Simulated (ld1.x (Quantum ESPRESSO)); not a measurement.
**Ga: generating and testing a PAW potential**

Do these settings give a usable potential? It is generated, then checked for transferability, scattering, ghosts and hardness.

Program: ld1.x (Quantum ESPRESSO) 7.5. Reference atom: PBE, scalar-relativistic, spherical and spin-unpolarised. All values are calculated.

## (1) The design

Typed settings, in words:

* element: gallium (Ga, Z = 31)
* type: PAW
* frozen core: [Ar] 3d10
* valence charge: 3
* reference configuration: 4s2 4p1
* partial waves: 4s (bound): rcut 1.65, rcutus 1.95 bohr; 4s channel at 2.9 Ry: rcut 1.65, rcutus 1.95 bohr; 4p (bound): rcut 1.90, rcutus 2.35 bohr; 4p channel at 0.45 Ry: rcut 1.90, rcutus 2.35 bohr; 4d channel at -0.2 Ry: rcut 1.30, rcutus 1.80 bohr
* local potential: all-electron potential smoothed inside 2.10 bohr (lloc = -2)
* core correction: Bessel-smoothed model core, default radius (core density twice the valence density)
* augmentation charge: PSQ, radius 1.40 bohr

The nodes and maxima of the atom's own shells, from an earlier all-electron run, set the scale for the radii.

All-electron outer shells of the reference configuration (PBE, scalar-relativistic, ld1.x):

| shell | level (eV) | outermost node (bohr) | outermost maximum (bohr) |
| --- | --- | --- | --- |
| 3p | -98.86 | 0.24 | 0.56 |
| 3d | -19.15 | – | 0.53 |
| 4s | -8.95 | 0.81 | 1.90 |
| 4p | -2.58 | 0.87 | 2.53 |

## (2) Generating the potential

Ga.in

```
 &input
   title='Ga', zed=31., rel=1, dft='PBE', iswitch=3,
   config='[Ar] 3d10 4s2 4p1 4d-2',
   nld=3, rlderiv=2.55, eminld=-3.0, emaxld=5.0, deld=0.02
 /
 &inputp
   pseudotype=3, lpaw=.true., tm=.true., lloc=-2, rcloc=2.10,
   nlcc=.true., new_core_ps=.true.,
   which_augfun='PSQ', rmatch_augfun=1.40,
   file_pseudopw='Ga.UPF', file_wfcaegen='ae.wfc', file_wfcncgen='nc.wfc', file_beta='beta', file_chi='chi', file_wfcusgen='us.wfc'
 /
5
4S  1  0   2.00   0.00  1.65  1.95  0.0
4S  1  0   0.00   2.90  1.65  1.95  0.0
4P  2  1   1.00   0.00  1.90  2.35  0.0
4P  2  1   0.00   0.45  1.90  2.35  0.0
4D  3  2  -2.00  -0.20  1.30  1.80  0.0
 &test
   configts(1)='4s2 4p1'
 /
```

Started as:

```console
$ ld1.x < Ga.in > Ga.out
```

What the program wrote to Ga.out (without the banner and most projector matrices):

```text
     Program LD1 v.7.5

     !!!!!!!!!!!!!!!!!!! WARNING !!!!!!!!!!!!!!!!!!!!!!!
     Message from routine ld1_readin:
     US requires at least two energies per channel 4D
     !!!!!!!!!!!!!!!!!!!!!!!!!!!!!!!!!!!!!!!!!!!!!!!!!!!
     --------------------------- All-electron run ----------------------------

     Ga
     scalar relativistic calculation

     atomic number is 31.00
     dft =PBE   lsd =0 sic =0 latt =0  beta=0.20 tr2=1.0E-14
     Exchange-correlation= PBE
                           (   1   4   3   4   0   0   0)
     mesh =1205 r(mesh) = 101.09016 a.u. xmin = -7.00 dx = 0.01250
     1 Ry =  13.60569312 eV, c = 137.03599908

     n l     nl                  e(Ry)          e(Ha)          e(eV)
     1 0     1S 1( 2.00)      -751.8885      -375.9443    -10229.9645
     2 0     2S 1( 2.00)       -92.7792       -46.3896     -1262.3250
     2 1     2P 1( 6.00)       -80.7630       -40.3815     -1098.8366
     3 0     3S 1( 2.00)       -10.8870        -5.4435      -148.1258
     3 1     3P 1( 6.00)        -7.2660        -3.6330       -98.8592
     3 2     3D 1(10.00)        -1.4078        -0.7039       -19.1544
     4 0     4S 1( 2.00)        -0.6577        -0.3288        -8.9483
     4 1     4P 1( 1.00)        -0.1896        -0.0948        -2.5791

     final scf error:  1.8E-15 reached in  28 iterations

     Etot =   -3887.879138 Ry,   -1943.939569 Ha,  -52897.290452 eV

     Ekin =    3953.977613 Ry,    1976.988806 Ha,   53796.606017 eV
     Encl =   -9369.232565 Ry,   -4684.616282 Ha, -127474.903073 eV
     Eh   =    1678.315257 Ry,     839.157629 Ha,   22834.642352 eV
     Exc  =    -150.939443 Ry,     -75.469722 Ha,   -2053.635748 eV

     normalization and overlap integrals

     s(1S/1S) =  1.000000  <r> =   0.0486  <r2> =    0.0032  r(max) =   0.0319
     s(2S/2S) =  1.000000  <r> =   0.2178  <r2> =    0.0560  r(max) =   0.1833
     s(2P/2P) =  1.000000  <r> =   0.1907  <r2> =    0.0446  r(max) =   0.1464
     s(3S/3S) =  1.000000  <r> =   0.6518  <r2> =    0.4906  r(max) =   0.5647
     s(3P/3P) =  1.000000  <r> =   0.6791  <r2> =    0.5442  r(max) =   0.5647
     s(3D/3D) =  1.000000  <r> =   0.8106  <r2> =    0.8629  r(max) =   0.5305
     s(4S/4S) =  1.000000  <r> =   2.3423  <r2> =    6.3902  r(max) =   1.8984
     s(4P/4P) =  1.000000  <r> =   3.4262  <r2> =   14.2371  r(max) =   2.5307

     ------------------------ End of All-electron run ------------------------

     --------------------- Generating PAW atomic setup --------------------

      Generating local potential from pseudized AE potential:
      Matching radius rcloc =   2.1000
      Enforcing V''(0)=0 (lloc=-2)

      Local pseudo, rcloc= 2.098 Estimated cut-off energy=     7.08 Ry

      Computing core charge for nlcc:

       r > 1.55 : true rho core
      Core charge pseudized with two Bessel functions
      Integrated core pseudo-charge :   7.48
      Wfc-us  4S rcutus= 1.946  Estimated cut-off energy=    11.82 Ry
      Wfc-us  4S rcutus= 1.946  Estimated cut-off energy=    20.39 Ry
      Wfc-us  4P rcutus= 2.377  Estimated cut-off energy=    13.12 Ry
      Wfc-us  4P rcutus= 2.377  Estimated cut-off energy=    14.34 Ry
      Wfc-us  4D rcutus= 1.806  Estimated cut-off energy=    65.73 Ry

     Required augmentation: PSQ   radius:    1.400000

     Q pseudized with Bessel functions
     Expected ecutrho=     237.1941 due to l1=  2   l2=  2

     Estimated PAW energy = -153.264459 Ryd

     The PAW screened D coefficients
     0.52864     0.58228     0.00000     0.00000     0.00000
     0.58228     0.69543     0.00000     0.00000     0.00000
     0.00000     0.00000     0.09829     0.10019     0.00000
     0.00000     0.00000     0.10019     0.10293     0.00000
     0.00000     0.00000     0.00000     0.00000   -10.18172

     The PAW descreened D coefficients (US)
     0.32232     0.32385     0.00000     0.00000     0.00000
     0.32385     0.37261     0.00000     0.00000     0.00000
     0.00000     0.00000     0.05726     0.05418     0.00000
     0.00000     0.00000     0.05418     0.05128     0.00000
     0.00000     0.00000     0.00000     0.00000   -10.90954

     ------------------- End of pseudopotential generation -------------------

     [... the all-electron block is printed once more ...]


     Computing logarithmic derivative in   2.54666
     Computing logarithmic derivative in   2.54666
     Computing the partial wave expansion
     R is outside the sphere for l=    0 j= 0.00
     R is outside the sphere for l=    0 j= 0.00
     R is outside the sphere for l=    1 j= 0.00
     R is outside the sphere for l=    1 j= 0.00
     R is outside the sphere for l=    2 j= 0.00

     ---------------------- Testing the pseudopotential ----------------------

     Ga
     scalar relativistic calculation

     atomic number is 31.00   valence charge is  3.00
     dft = SLA  PW   PBX  PBC   lsd =0 sic =0 latt =0  beta=0.20 tr2=1.0E-14
     mesh =1205 r(mesh) = 101.09016 xmin = -7.00 dx = 0.01250

     n l     nl             e AE (Ry)        e PS (Ry)    De AE-PS (Ry)
     1 0     4S   1( 2.00)       -0.65769       -0.65769        0.00000
     2 1     4P   1( 1.00)       -0.18956       -0.18956        0.00000

     eps = 4.7E-16  iter =  3

     Etot =   -3887.879138 Ry,   -1943.939569 Ha,  -52897.290452 eV
     Etotps =  -153.264464 Ry,     -76.632232 Ha,   -2085.269263 eV

     Ekin =       9.480158 Ry,       4.740079 Ha,     128.984120 eV
     Encl =     -14.862139 Ry,      -7.431069 Ha,    -202.209701 eV
     Ehrt =       3.056960 Ry,       1.528480 Ha,      41.592054 eV
     Ecxc =    -150.939443 Ry,     -75.469721 Ha,   -2053.635736 eV
     (Ecc =     -10.524331 Ry,      -5.262166 Ha,    -143.190823 eV)

     ---------------------- End of pseudopotential test ----------------------
```

It took 1.3 s on 1 thread of Neoverse-V2, shared host. This counts the later configuration tests of the new file too.

All-electron and pseudo partial waves u(r) = r·R(r), from the program's wave files:

| r (bohr) | 4p AE | 4p PS | 4s AE | 4s PS |
| --- | --- | --- | --- | --- |
| 0.118 | 0.1223 | 0.0047 | 0.1696 | 0.0617 |
| 0.235 | -0.0015 | 0.0183 | 0.0591 | 0.1227 |
| 0.353 | -0.1480 | 0.0405 | -0.2052 | 0.1839 |
| 0.470 | -0.2055 | 0.0700 | -0.3134 | 0.2440 |
| 0.588 | -0.1851 | 0.1058 | -0.2678 | 0.3037 |
| 0.705 | -0.1200 | 0.1459 | -0.1374 | 0.3616 |
| 0.822 | -0.0355 | 0.1891 | 0.0228 | 0.4177 |
| 0.940 | 0.0541 | 0.2340 | 0.1825 | 0.4716 |
| 1.058 | 0.1399 | 0.2787 | 0.3245 | 0.5221 |
| 1.175 | 0.2174 | 0.3217 | 0.4417 | 0.5681 |
| 1.292 | 0.2858 | 0.3621 | 0.5346 | 0.6091 |
| 1.410 | 0.3454 | 0.3995 | 0.6054 | 0.6446 |
| 1.528 | 0.3959 | 0.4329 | 0.6556 | 0.6733 |
| 1.645 | 0.4378 | 0.4620 | 0.6882 | 0.6944 |
| 1.763 | 0.4724 | 0.4871 | 0.7065 | 0.7078 |
| 1.880 | 0.4999 | 0.5080 | 0.7128 | 0.7129 |
| 1.998 | 0.5215 | 0.5253 | 0.7095 | 0.7095 |
| 2.115 | 0.5376 | 0.5389 | 0.6985 | 0.6985 |
| 2.232 | 0.5489 | 0.5492 | 0.6815 | 0.6815 |
| 2.350 | 0.5561 | 0.5561 | 0.6598 | 0.6598 |
| 2.468 | 0.5597 | 0.5597 | 0.6347 | 0.6347 |
| 2.585 | 0.5600 | 0.5600 | 0.6074 | 0.6074 |
| 2.702 | 0.5576 | 0.5576 | 0.5785 | 0.5785 |
| 2.820 | 0.5528 | 0.5528 | 0.5486 | 0.5486 |
| 2.938 | 0.5461 | 0.5461 | 0.5183 | 0.5183 |
| 3.055 | 0.5378 | 0.5378 | 0.4884 | 0.4884 |

[end of part 1 of 2]
